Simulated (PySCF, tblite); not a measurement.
**C₅H₁₃BOS₂: geometry, infrared bands and NMR shifts**

What infrared bands and NMR shifts should C₅H₁₃BOS₂ (`CSCB(C)C[S@](C)=O`) show?

The runs use tblite 0.8.0 and PySCF 2.14.0, with density-fitted response routines of our own; the level of theory stands in each step. All values are computed, except where a source is named. Atoms count from 0, in the outputs and in this text.

### 1 The molecule as given

22 atoms, charge 0, multiplicity 1; geometry from: force field or distance geometry start.

Bonds of the start (Å): C0–S1 1.79, S1–C2 1.80, C2–B3 1.59, B3–C4 1.57, B3–C5 1.56, C5–S6 1.79, S6–C7 1.79, S6–O8 1.50, C0–H9 1.13, C0–H10 1.08, C0–H11 1.13, C2–H12 1.10, C2–H13 1.11, C4–H14 1.12, C4–H15 1.09, C4–H16 1.12, C5–H17 1.11, C5–H18 1.14, C7–H19 1.11, C7–H20 1.12, C7–H21 1.11.

### 2 Relaxing the molecule with GFN2-xTB

The job: settings as JSON, then the geometry in Å.

```
{"job": {"kind": "relax", "xc": "GFN2-xTB", "basis": "xTB"}, "charge": 0, "multiplicity": 1}
C     -3.160000     0.760600    -0.332700
S     -2.685600    -0.615100     0.702200
C     -1.362300    -1.648300     0.051000
B     -0.031300    -0.778000    -0.027400
C     -0.000300     0.507400     0.880900
C      1.119000    -1.080000    -1.032000
S      2.236100     0.313100    -1.109900
C      3.027800     0.734300     0.438300
O      1.502300     1.514500    -1.636600
H     -3.321200     1.683400     0.308100
H     -2.450900     1.050200    -1.100400
H     -4.184000     0.516400    -0.747300
H     -1.605800    -2.113300    -0.919600
H     -1.159400    -2.452000     0.787200
H      0.305100     0.191100     1.908200
H      0.636700     1.306200     0.499500
H     -1.039400     0.912200     0.897300
H      0.755900    -1.327200    -2.053000
H      1.729100    -1.953000    -0.631100
H      2.607400     0.156400     1.282800
H      2.955900     1.824400     0.662100
H      4.114500     0.516200     0.370100
```

Launch:

```bash
$ OMP_NUM_THREADS=1 python probes_run.py task.json out
```

One launch serves the whole session: the jobs run in the order shown.

What it wrote:

```text
step      E/eV     max force
  0    -789.73146    5.008
  1    -790.33989    2.595
  2    -790.56421    0.779
  3    -790.63495    0.835
  4    -790.71622    0.646
  5    -790.77102    0.711
  6    -790.81736    0.456
  7    -790.85561    0.702
  8    -790.89344    0.694
  9    -790.92715    0.450
 10    -790.95210    0.321
 11    -790.96771    0.297
 12    -790.98096    0.307
 13    -790.99499    0.277
 14    -791.00980    0.293
 15    -791.02529    0.319
 16    -791.04165    0.340
 17    -791.05907    0.315
 18    -791.07652    0.345
 19    -791.08932    0.244
 20    -791.09597    0.154
 21    -791.10007    0.125
 22    -791.10416    0.159
 23    -791.10893    0.201
 24    -791.11328    0.158
 25    -791.11605    0.105
 26    -791.11771    0.082
 27    -791.11927    0.097
 28    -791.12084    0.107
 29    -791.12223    0.109
 30    -791.12359    0.120
 31    -791.12544    0.113
 32    -791.12838    0.205
 33    -791.13248    0.250
 34    -791.13671    0.190
 35    -791.13984    0.102
 36    -791.14192    0.105
 37    -791.14403    0.128
 38    -791.14645    0.135
 39    -791.14852    0.099
 40    -791.15017    0.101
 41    -791.15196    0.111
 42    -791.15428    0.156
 43    -791.15708    0.148
 44    -791.15980    0.134
 45    -791.16203    0.125
 46    -791.16396    0.157
 47    -791.16646    0.192
 48    -791.16991    0.153
 49    -791.17472    0.110
 50    -791.17682    0.139
 51    -791.17924    0.117
 52    -791.18064    0.143
 53    -791.18222    0.083
 54    -791.18340    0.061
 55    -791.18400    0.068
 56    -791.18473    0.065
 57    -791.18563    0.072
 58    -791.18655    0.084
 59    -791.18724    0.054
 60    -791.18773    0.057
 61    -791.18826    0.055
 62    -791.18892    0.087
 63    -791.18968    0.087
 64    -791.19049    0.070
 65    -791.19137    0.062
 66    -791.19240    0.071
 67    -791.19385    0.110
 68    -791.19539    0.108
 69    -791.19683    0.093
 70    -791.19781    0.088
 71    -791.19893    0.083
 72    -791.20014    0.073
 73    -791.20316    0.096
 74    -791.20463    0.100
 75    -791.20761    0.146
 76    -791.20989    0.121
 77    -791.21161    0.216
 78    -791.21506    0.183
 79    -791.21850    0.140
 80    -791.22220    0.249
 81    -791.22436    0.122
 82    -791.22630    0.086
 83    -791.22842    0.176
 84    -791.23061    0.100
 85    -791.23383    0.084
 86    -791.23621    0.080
 87    -791.23750    0.082
 88    -791.23933    0.093
 89    -791.24176    0.104
 90    -791.24362    0.158
 91    -791.24509    0.080
 92    -791.24668    0.083
 93    -791.24916    0.115
 94    -791.25093    0.112
 95    -791.25441    0.108
 96    -791.25814    0.101
 97    -791.26057    0.142
 98    -791.26254    0.139
 99    -791.26492    0.103
100    -791.26734    0.125
101    -791.26975    0.153
102    -791.27194    0.158
103    -791.27378    0.078
104    -791.27523    0.071
105    -791.27636    0.072
106    -791.27718    0.063
107    -791.27772    0.082
108    -791.27836    0.070
109    -791.27894    0.055
110    -791.27957    0.053
111    -791.27997    0.054
112    -791.28088    0.054
113    -791.28179    0.074
114    -791.28281    0.071
115    -791.28369    0.064
116    -791.28472    0.065
117    -791.28606    0.072
118    -791.28752    0.063
119    -791.28861    0.088
120    -791.28939    0.061
121    -791.29009    0.067
122    -791.29101    0.071
123    -791.29238    0.064
124    -791.29377    0.078
125    -791.29465    0.063
126    -791.29535    0.051
127    -791.29592    0.051
128    -791.29649    0.063
129    -791.29703    0.059
130    -791.29765    0.069
131    -791.29839    0.062
132    -791.29955    0.059
133    -791.30062    0.061
134    -791.30196    0.069
135    -791.30284    0.048
136    -791.30333    0.047
137    -791.30372    0.057
138    -791.30422    0.059
139    -791.30481    0.074
140    -791.30537    0.044
141    -791.30586    0.064
142    -791.30633    0.049
143    -791.30693    0.054
144    -791.30737    0.053
145    -791.30792    0.053
146    -791.30849    0.053
147    -791.30921    0.062
148    -791.31015    0.070
149    -791.31125    0.076
150    -791.31241    0.076
151    -791.31353    0.114
152    -791.31436    0.094
153    -791.31556    0.090
154    -791.31696    0.081
155    -791.31852    0.088
156    -791.31927    0.078
157    -791.32050    0.079
158    -791.32156    0.068
159    -791.32257    0.081
160    -791.32356    0.084
161    -791.32426    0.083
162    -791.32477    0.054
163    -791.32545    0.044
164    -791.32618    0.057
165    -791.32685    0.058
166    -791.32762    0.057
167    -791.32861    0.067
168    -791.33011    0.075
169    -791.33218    0.104
170    -791.33444    0.101
171    -791.33658    0.133
172    -791.33928    0.117
173    -791.34210    0.108
174    -791.34512    0.109
175    -791.34777    0.094
176    -791.34965    0.070
177    -791.35103    0.059
178    -791.35201    0.059
179    -791.35302    0.058
180    -791.35405    0.052
181    -791.35468    0.053
182    -791.35524    0.051
183    -791.35575    0.036
184    -791.35607    0.038
185    -791.35636    0.038
186    -791.35677    0.052
187    -791.35727    0.066
188    -791.35774    0.060
189    -791.35807    0.037
190    -791.35828    0.023
191    -791.35843    0.026
192    -791.35857    0.023
193    -791.35868    0.024
194    -791.35875    0.017
195    -791.35879    0.013
196    -791.35882    0.010
197    -791.35885    0.010
198    -791.35888    0.013
199    -791.35893    0.013
200    -791.35898    0.015
201    -791.35903    0.015
202    -791.35908    0.016
203    -791.35914    0.016
204    -791.35920    0.017
205    -791.35928    0.016
206    -791.35936    0.020
207    -791.35945    0.020
208    -791.35953    0.026
209    -791.35961    0.028
210    -791.35970    0.025
211    -791.35983    0.025
212    -791.35998    0.033
213    -791.36015    0.037
214    -791.36034    0.030
215    -791.36055    0.030
216    -791.36079    0.045
217    -791.36108    0.053
218    -791.36138    0.048
219    -791.36167    0.031
220    -791.36190    0.026
221    -791.36211    0.028
222    -791.36234    0.033
223    -791.36257    0.038
224    -791.36276    0.042
225    -791.36295    0.037
226    -791.36318    0.031
227    -791.36355    0.038
228    -791.36383    0.048
229    -791.36430    0.063
230    -791.36470    0.058
231    -791.36507    0.034
232    -791.36525    0.017
233    -791.36535    0.014
234    -791.36541    0.015
235    -791.36544    0.010
236    -791.36547    0.009
```

Hardware: 1 thread of Arm Neoverse N1, shared host.

Along the way: (not every step is listed)

| step | energy from step 0 (eV) | largest force (eV/Å) |
| --- | --- | --- |
| 0 | 0.0000 | 5.0085 |
| 1 | -0.6084 | 2.5949 |
| 2 | -0.8328 | 0.7786 |
| 3 | -0.9035 | 0.8347 |
| 4 | -0.9848 | 0.6464 |
| 5 | -1.0396 | 0.7109 |
| 6 | -1.0859 | 0.4565 |
| 7 | -1.1241 | 0.7024 |
| 8 | -1.1620 | 0.6940 |
| 30 | -1.3921 | 0.1197 |
| 52 | -1.4492 | 0.1428 |
| 74 | -1.4732 | 0.0997 |
| 96 | -1.5267 | 0.1008 |
| 118 | -1.5561 | 0.0626 |
| 140 | -1.5739 | 0.0442 |
| 162 | -1.5933 | 0.0543 |
| 184 | -1.6246 | 0.0384 |
| 206 | -1.6279 | 0.0201 |
| 228 | -1.6324 | 0.0478 |
| 231 | -1.6336 | 0.0337 |
| 232 | -1.6338 | 0.0175 |
| 233 | -1.6339 | 0.0145 |
| 234 | -1.6340 | 0.0149 |
| 235 | -1.6340 | 0.0100 |
| 236 | -1.6340 | 0.0095 |

Distances of close pairs at the start and the end, largest changes first:

| bond | before (Å) | after (Å) | change (Å) |
| --- | --- | --- | --- |
| C5–S6 | 1.787 | 1.878 | +0.090 |
| S6–C7 | 1.789 | 1.848 | +0.059 |
| C5–H18 | 1.138 | 1.087 | -0.051 |
| C0–H9 | 1.135 | 1.085 | -0.050 |
| C0–H11 | 1.131 | 1.087 | -0.044 |
| S1–C2 | 1.801 | 1.838 | +0.038 |
| S6–O8 | 1.503 | 1.466 | -0.037 |
| C7–H20 | 1.115 | 1.086 | -0.030 |

The final coordinates are the input of the step that follows.

### 3 Infrared spectrum with GFN2-xTB

The job: settings as JSON, then the geometry in Å.

```
{"job": {"kind": "ir", "xc": "GFN2-xTB", "basis": "xTB"}, "charge": 0, "multiplicity": 1}
C     -2.671676     0.909804    -0.886870
S     -2.966450    -0.340499     0.393651
C     -1.556086    -1.464177     0.036393
B     -0.149205    -0.871104     0.435297
C     -0.002923     0.029565     1.709348
C      1.087112    -1.131224    -0.511454
S      1.590080     0.439474    -1.408993
C      2.930783     0.940854    -0.239778
O      0.529006     1.432074    -1.212244
H     -3.353818     1.730220    -0.689560
H     -1.642989     1.253015    -0.839340
H     -2.883274     0.479310    -1.862704
H     -1.656033    -1.771099    -1.006313
H     -1.770670    -2.342112     0.650871
H      0.918747    -0.125260     2.267706
H      0.007092     1.069285     1.369930
H     -0.840141    -0.058973     2.397467
H      0.882939    -1.837068    -1.316546
H      1.984620    -1.462580     0.003546
H      2.534779     1.002065     0.766906
H      3.280595     1.918736    -0.556018
H      3.737102     0.219078    -0.303713
```

What it wrote:

```text
mode    cm-1     km/mol
  1      17.8      4.67
  2      46.1      1.71
  3      64.2      3.29
  4     103.0      5.18
  5     122.2      1.74
  6     155.4      1.90
  7     172.4      0.48
  8     182.6      1.25
  9     200.2      2.53
 10     210.6      0.79
 11     251.5      2.89
 12     276.3      3.04
 13     313.9      1.25
 14     333.0      5.30
 15     376.6      5.54
 16     417.9      9.05
 17     617.2     33.12
 18     646.8      6.67
 19     663.8     63.64
 20     716.5     13.40
 21     731.1      0.34
 22     760.5     26.03
 23     775.2     18.80
 24     818.9     52.79
 25     861.3     11.88
 26     886.1     24.35
 27     887.5     28.54
 28     946.8      6.20
 29     953.4      0.70
 30     998.1     28.67
 31    1052.8     36.70
 32    1099.8     86.84
 33    1108.5    267.43
 34    1154.4    159.67
 35    1183.8    164.76
 36    1213.3     57.84
 37    1281.8      4.44
 38    1324.8      1.97
 39    1379.9     41.48
 40    1422.5      7.75
 41    1435.1      2.86
 42    1448.6      6.46
 43    1453.6      6.81
 44    1455.6      4.76
 45    1460.4      2.32
 46    1475.8      7.28
 47    1490.1      2.67
 48    2954.9     18.85
 49    2965.6      8.59
 50    2966.8      8.12
 51    2996.3     23.36
 52    3012.9     14.94
 53    3014.6     29.98
 54    3025.3     20.77
 55    3042.3     15.23
 56    3048.0     20.55
 57    3053.4      4.52
 58    3061.4      2.17
 59    3064.2      8.39
 60    3078.4      4.04
```

Hardware: 1 thread of Arm Neoverse N1, shared host.

Which atoms move in the most intense modes:

| cm⁻¹ | km/mol | atoms |
| --- | --- | --- |
| 664 | 63.6 | C7 48 %, S6 30 % |
| 819 | 52.8 | B3 23 %, H15 19 %, C4 10 % |
| 1100 | 86.8 | B3 42 %, H12 12 %, H18 11 % |
| 1108 | 267.4 | O8 41 %, S6 19 %, H17 18 % |
| 1154 | 159.7 | B3 19 %, O8 18 %, S6 12 %, C5 12 % |
| 1184 | 164.8 | B3 38 %, H17 29 %, C2 11 % |
| 1213 | 57.8 | H12 50 %, B3 23 % |
| 1380 | 41.5 | H15 33 %, H14 27 %, H16 22 %, C4 18 % |

### 4 Nuclear shieldings: PBE0/pcSseg-1

The job, as its differences from that of step 3:

```diff
@@ -1,2 +1,2 @@
-{"job": {"kind": "ir", "xc": "GFN2-xTB", "basis": "xTB"}, "charge": 0, "multiplicity": 1}
+{"job": {"kind": "nmr", "xc": "PBE0", "basis": "pcSseg-1"}, "charge": 0, "multiplicity": 1}
 C     -2.671676     0.909804    -0.886870
```

With the program's defaults for keys left out, this is: GIAO PBE0/pcSseg-1 NMR shielding, non-relativistic, gas phase.

What it wrote:

```text
coarse grid: 18912 points
cycle   1  E = -1093.8120500080  dE =  1.038e+00  |g| = 9.429e-01  |ddm| = 4.239e+00
cycle   2  E = -1093.1382551684  dE =  6.738e-01  |g| = 2.033e+00  |ddm| = 3.741e+00
cycle   3  E = -1093.9727631871  dE = -8.345e-01  |g| = 3.028e-01  |ddm| = 3.210e+00
cycle   4  E = -1093.9930880205  dE = -2.032e-02  |g| = 9.945e-02  |ddm| = 4.190e-01
cycle   5  E = -1093.9953886677  dE = -2.301e-03  |g| = 2.527e-02  |ddm| = 1.290e-01
cycle   6  E = -1093.9955492654  dE = -1.606e-04  |g| = 6.487e-03  |ddm| = 3.758e-02
cycle   7  E = -1093.9955596188  dE = -1.035e-05  |g| = 1.980e-03  |ddm| = 9.295e-03
cycle   8  E = -1093.9955606525  dE = -1.034e-06  |g| = 5.020e-04  |ddm| = 2.801e-03
final grid: 171784 points
cycle   9  E = -1094.0625265910  dE = -5.202e-05  |g| = 1.278e-02  |ddm| = 4.953e-02
cycle  10  E = -1094.0624826393  dE =  4.395e-05  |g| = 1.878e-02  |ddm| = 3.040e-02
cycle  11  E = -1094.0625635308  dE = -8.089e-05  |g| = 3.446e-03  |ddm| = 2.175e-02
cycle  12  E = -1094.0625658087  dE = -2.278e-06  |g| = 3.567e-04  |ddm| = 3.679e-03
cycle  13  E = -1094.0625658397  dE = -3.101e-08  |g| = 1.408e-04  |ddm| = 6.312e-04
cycle  14  E = -1094.0625658444  dE = -4.638e-09  |g| = 4.587e-05  |ddm| = 1.876e-04
cycle  15  E = -1094.0625658449  dE = -5.348e-10  |g| = 1.006e-05  |ddm| = 5.595e-05
converged SCF energy = -1094.0625658449

GIAO shielding tensors (ppm)
atom      isotropic    diamagn.    paramagn.     s11        s22        s33       span
  0 C      163.694     251.796     -88.102    144.390    162.056    184.638     40.248
  1 S      535.496    1055.798    -520.302    384.084    443.520    778.884    394.800
  2 C      146.453     253.163    -106.710    134.298    142.288    162.774     28.476
  3 B        8.468     186.319    -177.851    -59.202    -32.022    116.626    175.828
  4 C      169.007     253.873     -84.866    143.863    173.404    189.753     45.890
  5 C      131.945     260.809    -128.864     87.432    139.077    169.326     81.894
  6 S      150.056    1053.817    -903.760    -53.932     80.634    423.466    477.398
  7 C      138.066     255.586    -117.520    101.755    131.658    180.786     79.031
  8 O      269.916     401.462    -131.546     52.046    286.387    471.314    419.268
  9 H       30.296      29.282       1.015     25.457     26.946     38.486     13.029
 10 H       28.774      31.670      -2.896     20.674     27.871     37.779     17.105
 11 H       29.628      30.345      -0.717     25.404     27.388     36.091     10.687
 12 H       28.901      32.528      -3.627     24.224     28.104     34.374     10.150
 13 H       29.957      30.274      -0.317     25.268     27.835     36.767     11.499
 14 H       30.416      31.690      -1.274     25.765     29.879     35.604      9.840
 15 H       30.066      31.903      -1.836     26.341     29.566     34.292      7.951
 16 H       29.227      30.915      -1.688     24.276     29.833     33.573      9.297
 17 H       28.180      33.899      -5.719     25.744     28.268     30.527      4.783
 18 H       29.458      34.423      -4.964     26.266     28.672     33.437      7.171
 19 H       28.093      32.900      -4.807     24.471     29.181     30.628      6.157
 20 H       29.174      28.966       0.208     26.532     26.696     34.293      7.761
 21 H       29.981      30.091      -0.110     26.764     27.516     35.661      8.897
```

Wall time 1.9 min (1 thread of Arm Neoverse N1, shared host); peak memory 1.1 GiB.

Shifts follow as δ = σ(reference) − σ, with reference shieldings (ppm) from runs at the same level and on the same kind of geometry: 1H TMS 31.72, 13C TMS 186.9, 17O H2O 336.1, 11B BF3·OEt2 100.1, 33S CS2 504. The references are single molecules in the gas phase, so shifts against H2O, NH3, PH3, H3PO4 or CFCl3 are not on the usual liquid scales and can be off by tens of ppm. Atoms listed in one row are averaged.

| atoms | environment | σ (ppm) | δ (ppm) | δ scaled to CDCl3 |
| --- | --- | --- | --- | --- |
| C5 | sp3 CH2 bonded to B and S | 131.9 | 55.0 | 47.3 |
| C7 | methyl carbon bonded to S | 138.1 | 48.9 | 41.4 |
| C2 | sp3 CH2 bonded to B and S | 146.5 | 40.5 | 33.2 |
| C0 | methyl carbon bonded to S | 163.7 | 23.2 | 16.3 |
| C4 | methyl carbon bonded to B | 169.0 | 17.9 | 15.6 |
| H17 | hydrogen on an sp3 CH2 bonded to B and S | 28.18 | 3.54 | 3.44 |
| H12 | hydrogen on an sp3 CH2 bonded to B and S | 28.90 | 2.82 | 2.76 |
| H19, H20, H21 | hydrogen on a methyl carbon bonded to S | 29.08 | 2.63 | 2.59 |
| H18 | hydrogen on an sp3 CH2 bonded to B and S | 29.46 | 2.26 | 2.23 |
| H9, H10, H11 | hydrogen on a methyl carbon bonded to S | 29.57 | 2.15 | 2.13 |
| H14, H15, H16 | hydrogen on a methyl carbon bonded to B | 29.90 | 1.81 | 1.82 |
| H13 | hydrogen on an sp3 CH2 bonded to B and S | 29.96 | 1.76 | 1.76 |
| S6 | sulfoxide sulfur | 150 | 354 | – |
| S1 | sulfide sulfur | 535 | -32 | – |
| B3 | boron bonded to 3 C | 8.5 | 91.6 | – |
| O8 | S=O oxygen | 269.9 | 66.2 | – |

The scaled column applies a straight-line fit of computed shieldings to shifts measured in CDCl3, with any fitted terms for Cl, Br or S neighbours (root-mean-square error 0.16 ppm for H, 1.9 ppm for C).

The run also stored atomic charges by several schemes (e):

| atoms | Mulliken | IAO | Hirshfeld | ESP fit |
| --- | --- | --- | --- | --- |
| C0 | -0.41 | -0.51 | -0.13 | -0.33 |
| S1 | -0.09 | 0.07 | -0.01 | -0.17 |
| C2 | -0.53 | -0.48 | -0.15 | -0.69 |
| B3 | 0.53 | 0.34 | 0.20 | 0.77 |
| C4 | -0.49 | -0.58 | -0.21 | -0.69 |
| C5 | -0.60 | -0.56 | -0.16 | -0.42 |
| S6 | 0.60 | 1.10 | 0.35 | 0.34 |
| C7 | -0.42 | -0.57 | -0.13 | -0.69 |
| O8 | -0.62 | -0.91 | -0.33 | -0.41 |

Mayer bond orders: C0–S1 0.99, S1–C2 1.01, C2–B3 0.97, B3–C4 1.10, B3–C5 0.89, C5–S6 0.88, S6–C7 0.90, S6–O8 1.50.

### 5 Results

| quantity | value |
| --- | --- |
| strongest single infrared mode (GFN2-xTB) | 1108 cm⁻¹, 267 km/mol |
| zero-point energy (GFN2-xTB) | 109.0 kcal/mol |
| 13C shifts against TMS (PBE0/pcSseg-1) | 55.0, 48.9, 40.5, 23.2, 17.9 ppm |
| 1H shifts against TMS (PBE0/pcSseg-1, means over atoms taken as alike) | 3.54, 2.82, 2.63, 2.26, 2.15, 1.81, 1.76 ppm |
| 33S shifts against CS2 (PBE0/pcSseg-1) | 354, -32 ppm |
| 11B shifts against BF3·OEt2 (PBE0/pcSseg-1) | 91.6 ppm |
| 17O shifts against H2O (PBE0/pcSseg-1) | 66.2 ppm |

What this shows: Relaxing lowered the energy by 1.634 eV in 236 steps; the close pair that moved most is C5–S6, from 1.787 to 1.878 Å. All 60 modes are real, so the xTB geometry is a minimum. The strongest single mode, at 1108 cm⁻¹, has its largest shares on O8, S6 and H17 (the list is cut at 3 atoms). GFN2-xTB is a fitted tight-binding method: band positions and strengths are rough. Its intensities can rank the bands wrongly. At PBE0/pcSseg-1: The widest tensor belongs to S6: span 477 ppm, with a paramagnetic part of -904 ppm.
